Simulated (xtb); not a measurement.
# C3H6B2 (SMILES BBC1C=C1) at GFN2-xTB

Aim: the energy change on altering one bond length of C3H6B2 at GFN2-xTB, from 2 runs. 

The results are computed with xtb 6.7.1.

6 further runs of the same task are left out: 6 set aside as unsound or not needed.

### Step 1. The system as given

C3H6B2: 11 atoms, total charge 0, spin state singlet. SMILES: `BBC1C=C1`. The shape is that of a GFN2-xTB optimisation. This is one conformer, not always the lowest.

Bond lengths: B1–B2 1.627 Å, B2–C3 1.550 Å, C3–C4 1.534 Å, C3–C5 1.535 Å, C4–C5 1.286 Å, B1–H6 1.175 Å, B1–H7 1.175 Å, B2–H8 1.181 Å, C3–H9 1.093 Å, C4–H10 1.061 Å, C5–H11 1.061 Å. Some angles: B1–B2–C3 124.8°, B2–C3–C4 121.1°, B2–C3–C5 120.7°, C4–C3–C5 49.5°, C3–C4–C5 65.3°, C3–C5–C4 65.2°, B1–B2–H8 120.9°, C3–B2–H8 114.4°, B2–B1–H6 122.9°, B2–B1–H7 122.7°.

### Step 2. Energy and forces at GFN2-xTB

.CHRG reads:

```
0
```

.UHF reads:

```
0
```

input.xyz reads:

```xyz
11
C3H6B2
B     -1.24204    -0.83289    -1.69671
B     -0.38544     0.18027    -0.75453
C      0.29845    -0.21784     0.57780
C      1.54549     0.52130     1.07908
C      0.46229     0.80371     1.71155
H     -0.75943    -1.45514    -2.56851
H     -2.40122    -0.98205    -1.57936
H     -0.24386     1.31332    -1.05491
H      0.22574    -1.25397     0.91752
H      2.58747     0.61375     0.90367
H     -0.08745     1.30956     2.46440
```

Launch:

```sh
$ xtb input.xyz --gfn2 --grad > run.log
```

What it wrote:

```text
* xtb version 6.7.1
[...]
          :  # basis functions                  26          :
[...]
          :  # electrons                        24          :
[...]
          :  Hamiltonian                  GFN2-xTB          :
[...]
          :  net charge                          0          :
          :  unpaired electrons                  0          :
[...]
   *** convergence criteria satisfied after 12 iterations ***
[...]
         ::                     SUMMARY                     ::
         :::::::::::::::::::::::::::::::::::::::::::::::::::::
         :: total energy             -11.800383638110 Eh    ::
         :: gradient norm              0.000420446247 Eh/a0 ::
         :: HOMO-LUMO gap              3.401258821235 eV    ::
         ::.................................................::
         :: SCC energy               -12.007971455943 Eh    ::
         :: -> isotropic ES            0.031170099869 Eh    ::
         :: -> anisotropic ES          0.005018130247 Eh    ::
         :: -> anisotropic XC          0.005822078442 Eh    ::
         :: -> dispersion             -0.005184934366 Eh    ::
         :: repulsion energy           0.207587817833 Eh    ::
         :: add. restraining           0.000000000000 Eh    ::
         :: total charge              -0.000000000000 e     ::
         :::::::::::::::::::::::::::::::::::::::::::::::::::::
[...]
        12        2.0000           -0.3644983              -9.9185 (HOMO)
        13                         -0.2395043              -6.5172 (LUMO)
[...]
     #   Z          covCN         q      C6AA      α(0)
     1   5          2.842     0.163    18.784     7.237
     2   5          2.805     0.153    18.970     7.278
     3   6          3.775    -0.090    22.250     6.721
     4   6          2.883    -0.027    28.665     8.777
     5   6          2.882    -0.027    28.665     8.777
     6   1          0.937    -0.091     5.240     3.579
     7   1          0.937    -0.091     5.237     3.578
     8   1          0.935    -0.098     5.479     3.660
     9   1          0.924    -0.006     3.169     2.784
    10   1          0.927     0.057     2.240     2.340
    11   1          0.927     0.056     2.241     2.341
[...]
     #   Z sym  total        # sym  WBO       # sym  WBO       # sym  WBO
 ---------------------------------------------------------------------------
     1   5      3.095 --     2      1.087     6      0.961     7      0.961
     2   5      3.277 --     3      1.089     1      1.087     8      0.945
     3   6      3.875 --     2      1.089     9      0.975     4      0.874
                             5      0.873
     4   6      3.955 --     5      2.044    10      0.965     3      0.874
     5   6      3.955 --     4      2.044    11      0.965     3      0.873
     6   1      0.992 --     1      0.961
     7   1      0.992 --     1      0.961
     8   1      0.990 --     2      0.945
     9   1      1.000 --     3      0.975
    10   1      0.997 --     4      0.965
    11   1      0.997 --     5      0.965
 ---------------------------------------------------------------------------
[...]
molecular dipole:
                 x           y           z       tot (Debye)
 q only:        0.204       0.160       0.274
   full:        0.289       0.151       0.427       1.366
molecular quadrupole (traceless):
[...]
          | TOTAL ENERGY              -11.800383638110 Eh   |
          | GRADIENT NORM               0.000420446247 Eh/α |
          | HOMO-LUMO GAP               3.401258821235 eV   |
           -------------------------------------------------
[...]
```

Standard error:

```text
normal termination of xtb
```

Run time: 0.022 s. Hardware: 1 thread of Arm Neoverse V2, shared host.

### Step 3. The distorted shape

mol.xyz reads:

```xyz
11

B     -1.398357    -0.846759    -1.670395
B     -0.541757     0.166401    -0.728215
C      0.142133    -0.231709     0.604115
C      1.389173     0.507431     1.105395
C      0.305973     0.789841     1.737865
H     -0.915747    -1.469009    -2.542195
H     -2.557537    -0.995919    -1.553045
H     -0.400177     1.299451    -1.028595
H      0.069423    -1.267839     0.943835
H      2.587470     0.613750     0.903670
H     -0.243767     1.295691     2.490715
```

Launch:

```sh
$ xtb -c 0 --gfn 2 --grad -- mol.xyz > out.txt
```

What it wrote (excerpt; [...] marks lines left out):

```text
* xtb version 6.7.1
[...]
          :  # basis functions                  26          :
[...]
          :  # electrons                        24          :
[...]
          :  Hamiltonian                  GFN2-xTB          :
[...]
          :  net charge                          0          :
          :  unpaired electrons                  0          :
[...]
   *** convergence criteria satisfied after 12 iterations ***
[...]
         ::                     SUMMARY                     ::
         :::::::::::::::::::::::::::::::::::::::::::::::::::::
         :: total energy             -11.788362823052 Eh    ::
         :: gradient norm              0.091080468070 Eh/a0 ::
         :: HOMO-LUMO gap              3.395619054065 eV    ::
         ::.................................................::
         :: SCC energy               -11.981109977702 Eh    ::
         :: -> isotropic ES            0.030844618134 Eh    ::
         :: -> anisotropic ES          0.005034849319 Eh    ::
         :: -> anisotropic XC          0.006914268972 Eh    ::
         :: -> dispersion             -0.005173527152 Eh    ::
         :: repulsion energy           0.192747154650 Eh    ::
         :: add. restraining           0.000000000000 Eh    ::
         :: total charge              -0.000000000000 e     ::
         :::::::::::::::::::::::::::::::::::::::::::::::::::::
[...]
        12        2.0000           -0.3650573              -9.9337 (HOMO)
        13                         -0.2402706              -6.5381 (LUMO)
[...]
molecular dipole:
                 x           y           z       tot (Debye)
 q only:        0.159       0.148       0.261
   full:        0.251       0.140       0.416       1.285
molecular quadrupole (traceless):
[...]
          | TOTAL ENERGY              -11.788362823052 Eh   |
          | GRADIENT NORM               0.091080468070 Eh/α |
          | HOMO-LUMO GAP               3.395619054065 eV   |
           -------------------------------------------------
[...]
```

Standard error:

```text
normal termination of xtb
```

Run time: 0.021 s. Hardware: 1 thread of Arm Neoverse V2, shared host.

### Step 4. Results

At GFN2-xTB:

```
                                                          quantity          value
                                         first shape: total energy   -11.80038 Eh
                                        first shape: dipole moment         1.37 D
                                          first shape: HOMO energy       -9.92 eV
                                          first shape: LUMO energy       -6.52 eV
                                        first shape: HOMO–LUMO gap        3.40 eV
                                    first shape: dispersion energy  -13.61 kJ/mol
                             first shape: largest force on an atom     0.012 eV/Å
                       first shape: mean polarisability (D4 model)     57.1 bohr³
                                     distorted shape: total energy   -11.78836 Eh
                                    distorted shape: dipole moment         1.28 D
                                      distorted shape: HOMO energy       -9.93 eV
                                      distorted shape: LUMO energy       -6.54 eV
                                    distorted shape: HOMO–LUMO gap        3.40 eV
                                distorted shape: dispersion energy  -13.58 kJ/mol
                         distorted shape: largest force on an atom     3.480 eV/Å
                   distorted shape: mean polarisability (D4 model)     57.1 bohr³
energy change with the C4–H10 bond stretched from 1.061 to 1.220 Å       0.327 eV
```

**Reading.** With the C4–H10 bond stretched from 1.061 to 1.220 Å the energy rises by 0.33 eV (31.6 kJ/mol). Mulliken charges (first shape) run from -0.10 on H8 to +0.16 on B1. Mulliken charges (distorted shape) run from -0.10 on H8 to +0.16 on B1.
